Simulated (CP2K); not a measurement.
# CH5GaO2 (SMILES [CH3][Ga]([OH])[OH]): GFN2-xTB, part 2 of 2

CP2K 2026.2. The steps go on from the part before.

### 3 The distorted shape at the same level

Contents of run.inp:

```
&GLOBAL
 PROJECT run
 RUN_TYPE ENERGY
 PRINT_LEVEL MEDIUM
&END

&FORCE_EVAL
 METHOD Quickstep
 &DFT
  &QS
   METHOD XTB
   EPS_DEFAULT 1.0E-10
   &XTB
    GFN_TYPE TBLITE
    &TBLITE
     METHOD GFN2
    &END
    CHECK_ATOMIC_CHARGES F
   &END
  &END
  ! no periodic images
  &POISSON
   PERIODIC NONE
   POISSON_SOLVER ANALYTIC
  &END
  ! self-consistent field
  &SCF
   SCF_GUESS ATOMIC
   EPS_SCF 1.0E-07
   MAX_SCF 150
   ADDED_MOS 8
   &DIAGONALIZATION
    ALGORITHM STANDARD
   &END
   &MIXING
    METHOD DIRECT_P_MIXING
    ALPHA 0.4
   &END
  &END
  &PRINT
   &MOMENTS
    PERIODIC F
    REFERENCE COM
    MAX_MOMENT 1
   &END
   &MO ON
    ENERGIES T
    OCCUPATION_NUMBERS T
    NDIGITS 6
    &EACH
     QS_SCF 0
    &END
    ADD_LAST NUMERIC
   &END
   &HIRSHFELD OFF
   &END
  &END
 &END
 &SUBSYS
  ! box in angstrom
  &CELL
   ABC 11.8 13.7 14.9
   PERIODIC NONE
  &END
  &COORD
   C      5.910150     8.045400     5.920783
   Ga     5.748350     7.124400     7.621282
   O      6.008550     5.357300     7.749583
   O      5.334950     8.011600     9.121182
   H      6.048498     7.221868     4.986618
   H      6.775950     8.709700     5.938283
   H      5.024050     8.654700     5.737582
   H      5.911850     4.990300     8.629982
   H      5.279950     7.474400     9.913382
  &END
 &END
&END
```

Launch:

```bash
$ OMP_NUM_THREADS=1 cp2k.psmp run.inp > run.out
```

Output:

```text
CP2K| version string:                                       CP2K version 2026.2
 CP2K| Input file name                                                   run.inp

 GLOBAL| Basis set file name                                           BASIS_SET
 GLOBAL| Potential file name                                           POTENTIAL
 GLOBAL| Coordinate file name                                      __STD_INPUT__
 GLOBAL| Method name                                                        CP2K
 GLOBAL| Project name                                                        run
 GLOBAL| Run type                                                         ENERGY
 GLOBAL| FFT library                                                       FFTW3
 GLOBAL| Diagonalization library                                       ScaLAPACK
 GLOBAL| Global print level                                               MEDIUM
 GLOBAL| Total number of message passing processes                             1
 GLOBAL| Number of threads for this process                                    1
 GLOBAL| CPU model name                     Intel(R) Xeon(R) Processor @ 2.70GHz

 CELL| Volume [angstrom^3]:                                          2408.734000
 CELL| Vector a [angstrom]:      11.800     0.000     0.000   |a| =    11.800000
 CELL| Vector b [angstrom]:       0.000    13.700     0.000   |b| =    13.700000
 CELL| Vector c [angstrom]:       0.000     0.000    14.900   |c| =    14.900000
 CELL| Angle (b,c), alpha [degree]:                                    90.000000
 CELL| Angle (a,c), beta  [degree]:                                    90.000000
 CELL| Angle (a,b), gamma [degree]:                                    90.000000
 CELL| Numerically orthorhombic:                                             YES
 CELL| Periodicity                                                          NONE

 GENERATE|  Preliminary Number of Bonds generated:                             0
 GENERATE|  Achieved consistency in connectivity generation.

                  #####   #####        #     #   #     #       #
                 #     # #     #      #    ##### #     #   # #####  ####
                 #     # #           #       #   ###   #       #   #    #
                 #     #  #####     #        #   #  #  #   #   #   ######
                 #   # #       #   #         #   #   # #   #   #   #
                 #    #  #     #  #          #   #  #  # # #   #    #   #
                  #### #  #####  #           #   ###   ##  #   #     ###

                                   GFN2-xTB
                                 Version 0.0

 xTB| Parameter file                                             xTB1_parameters
 xTB| Basis expansion STO-NG                                                   6
 xTB| Basis expansion STO-NG for Hydrogen                                      4
 xTB| Repulsive pair potential accuracy                               0.1000E-09
 xTB| Repulsive enhancement factor                                      0.000000
 xTB| Halogen interaction potential                                            T
 xTB| Halogen interaction potential cutoff radius                         20.000
 xTB| Nonbonded interactions                                                   F
 xTB| vdW potential type:                                              DFTD3(BJ)
 xTB| D3 Dispersion: Parameter                                         dftd3.dat
 xTB| Huckel constants ks kp kd                        1.850     2.250     2.000
 xTB| Huckel constants ksp k2sh                                  2.080     2.850
 xTB| Mataga-Nishimoto exponent                                            2.000
 xTB| Repulsion potential exponent                                         1.500
 xTB| Coordination number scaling kcn(s) kcn(p) kc     0.006    -0.003    -0.005
 xTB| Electronegativity scaling                                           -0.007
 xTB| Halogen potential scaling kxr kx2                          1.300     0.440
 xTB| SCC mixer:                                                       AUTO
 xTB| tblite accuracy:                                                 1.000E+00
 xTB| tblite SCC mixer damping:                                            0.400
 xTB| tblite SCC mixer iterations:                                           250
 xTB| tblite SCC mixer memory:                                               250
 xTB| tblite SCC mixer solver:                                         GVD
 xTB| tblite SCC mixer omega0:                                         1.000E-02
 xTB| tblite SCC mixer min weight:                                     1.000E+00
 xTB| tblite SCC mixer max weight:                                     1.000E+05
 xTB| tblite SCC mixer weight factor:                                  1.000E-02

 ATOMIC KIND INFORMATION

  1. Atomic kind: C                                     Number of atoms:       1

     Orbital Basis Set                                                 C _STO-4G

       Number of orbital shell sets:                                           2
       Number of orbital shells:                                               2
       Number of primitive Cartesian functions:                                8
       Number of Cartesian basis functions:                                    4
       Number of spherical basis functions:                                    4
       Norm type:                                                              3

     AE Potential information for                                         Carbon
       Gaussian exponent of the core charge distribution:               3.373250
       Electronic configuration (s p d ...):                       2   2   0   0

[... 102 lines left out ...]
 POISSON| Solver                                                        ANALYTIC
 POISSON| Periodicity                                                       NONE

 Extrapolation method: initial_guess

 Number of electrons:                                                         24
 Number of occupied orbitals:                                                 12
 Number of molecular orbitals:                                                26

 Number of orbital functions:                                                 26
 Number of independent orbital functions:                                     26

 SCF WAVEFUNCTION OPTIMIZATION

  Step     Update method      Time    Convergence         Total energy    Change
  ------------------------------------------------------------------------------
     1 TBLite/Diag 0.40E+00    0.0     1.63971947       -13.5171706805 -1.35E+01
     2 TBLite/Diag 0.40E+00    0.0     1.01163949       -14.0626885264 -5.46E-01
     3 TBLite/Diag 0.40E+00    0.0     0.06012485       -14.0632263819 -5.38E-04
     4 TBLite/Diag 0.40E+00    0.0     0.02898560       -14.0639482261 -7.22E-04
     5 TBLite/Diag 0.40E+00    0.0     0.01374531       -14.0640038876 -5.57E-05
     6 TBLite/Diag 0.40E+00    0.0     0.00316071       -14.0640235345 -1.96E-05
     7 TBLite/Diag 0.40E+00    0.0     0.00307951       -14.0640233451  1.89E-07
     8 TBLite/Diag 0.40E+00    0.0     0.00169162       -14.0640246501 -1.30E-06
     9 TBLite/Diag 0.40E+00    0.0     0.00011135       -14.0640246646 -1.45E-08
    10 TBLite/Diag 0.40E+00    0.0     0.00002732       -14.0640246651 -5.23E-10
    11 TBLite/Diag 0.40E+00    0.0     0.00000289       -14.0640246651 -4.65E-12
    12 TBLite/Diag 0.40E+00    0.0     0.00000893       -14.0640246651  1.08E-11
    13 TBLite/Diag 0.40E+00    0.0     0.00000443       -14.0640246652 -1.55E-11
    14 TBLite/Diag 0.40E+00    0.0     0.00000100       -14.0640246652 -9.20E-13
    15 TBLite/Diag 0.40E+00    0.0     0.00000030       -14.0640246652 -5.86E-14
    16 TBLite/Diag 0.40E+00    0.0     0.00000006       -14.0640246652 -8.88E-15

  *** SCF run converged in    16 steps ***

  Core Hamiltonian energy:                                    -14.22403953575932
  Repulsive potential energy:                                   0.08733437204959
  Electrostatic energy:                                         0.07616866455137
  Self-consistent dispersion energy:                           -0.00349244970565
  Non-self consistent dispersion energy:                        0.00000428371136
  Correction for halogen bonding:                               0.00000000000000
  Electronic entropic energy:                                  -0.00000000000000
  Fermi energy:                                                -0.28110868664149

  Total energy:                                               -14.06402466515265
  Total energy (extrapolated to T->0):                        -14.06402466515265

 MULLIKEN POPULATION ANALYSIS

  # Atom   Element   Kind        Atomic population                    Net charge
       1     C          1                 4.107167                     -0.107167
       2     Ga         2                 2.863930                      0.136070
       3     O          3                 6.467421                     -0.467421
[... 5 lines of this table left out ...]
       9     H          4                 0.681869                      0.318131
 # Total charge                          24.000000                      0.000000

 TB_DIPOLE| Dipole type                                             non-periodic
 TB_DIPOLE| Ref. Point [Bohr]      10.85951599      13.43809462      14.44513331
 TB_DIPOLE| Moment [a.u.]           0.01545013       0.09284346      -0.15212494
 TB_DIPOLE| Moment [Debye]          0.03927030       0.23598450      -0.38666299
 TB_DIPOLE| Derivative [a.u.]       0.00000000       0.00000000       0.00000000

 MO| EIGENVALUES AND OCCUPATION NUMBERS
 MO|
 MO|  Index      Eigenvalue [a.u.]        Eigenvalue [eV]             Occupation
 MO|      1              -0.673568             -18.328706               2.000000
 MO|      2              -0.668080             -18.179378               2.000000
 MO|      3              -0.606690             -16.508879               2.000000
[... 22 lines of this table left out ...]
 MO|     26               1.130166              30.753378               0.000000
 MO| Sum:                                                              24.000000
 MO| E(Fermi):           -0.281109 a.u.         -7.649356 eV
 MO| Band gap:            0.186672 a.u.          5.079604 eV

 ENERGY| Total FORCE_EVAL ( QS ) energy [hartree]            -14.064024665152651

 MEMORY| Estimated peak process memory [MiB]                                 188

 -------------------------------------------------------------------------------
 ----                             MULTIGRID INFO                            ----
 -------------------------------------------------------------------------------
 total grid count     :           930              cutoff [a.u.]            1.00

 -------------------------------------------------------------------------------
 -                                                                             -
 -                                T I M I N G                                  -
 -                                                                             -
 -------------------------------------------------------------------------------
 SUBROUTINE                       CALLS  ASD         SELF TIME        TOTAL TIME
                                MAXIMUM       AVERAGE  MAXIMUM  AVERAGE  MAXIMUM
 CP2K                                 1  1.0    0.005    0.005    0.054    0.054
 qs_energies                          1  2.0    0.000    0.000    0.043    0.043
 scf_env_do_scf                       1  3.0    0.000    0.000    0.038    0.038
 scf_env_do_scf_inner_loop           16  4.0    0.004    0.004    0.038    0.038
 qs_scf_new_mos                      16  5.0    0.000    0.000    0.027    0.027
 calculate_dm_sparse                 17  6.0    0.000    0.000    0.014    0.014
 cp_dbcsr_plus_fm_fm_t               17  7.0    0.000    0.000    0.014    0.014
 dbcsr_multiply_generic              17  8.0    0.001    0.001    0.010    0.010
 copy_dbcsr_to_fm                    33  6.4    0.000    0.000    0.007    0.007
 dbcsr_complete_redistribute         67  8.2    0.003    0.003    0.006    0.006
 eigensolver                         17  6.0    0.000    0.000    0.006    0.006
 make_m2s                            34  9.0    0.000    0.000    0.005    0.005
 qs_init_subsys                       1  2.0    0.001    0.001    0.005    0.005
 qs_ks_update_qs_env                 16  5.0    0.000    0.000    0.005    0.005
 cp_fm_syevd                         17  7.0    0.000    0.000    0.005    0.005
 -------------------------------------------------------------------------------

 -------------------------------------------------------------------------------
```

It took 1.2 s on 1 thread of Intel Xeon at 2.70GHz, shared host; peak memory 0.28 GiB.

### 4 What came out

This closing draws on all 2 parts.

Level: GFN2-xTB.

```
                                                         quantity         value
                                        first shape: total energy  -14.07483 Eh
           first shape: dipole moment (from atomic charges alone)        0.36 D
                                         first shape: HOMO energy     -11.86 eV
                                         first shape: LUMO energy      -6.76 eV
                                       first shape: HOMO–LUMO gap       5.10 eV
                                   first shape: dispersion energy  -9.14 kJ/mol
                                    distorted shape: total energy  -14.06402 Eh
       distorted shape: dipole moment (from atomic charges alone)        0.45 D
                                     distorted shape: HOMO energy     -11.83 eV
                                     distorted shape: LUMO energy      -6.75 eV
                                   distorted shape: HOMO–LUMO gap       5.08 eV
                               distorted shape: dispersion energy  -9.16 kJ/mol
energy change with the C1–H5 bond stretched from 1.090 to 1.253 Å      0.294 eV
```

With the C1–H5 bond stretched from 1.090 to 1.253 Å the energy rises by 0.29 eV (28.4 kJ/mol). The first shape isn't relaxed at this level, so the change isn't measured from a minimum. The dipole (first shape) comes from point charges on the atoms alone, without atomic dipoles, so it is partial. The dipole (distorted shape) comes from point charges on the atoms alone, without atomic dipoles, so it is partial.
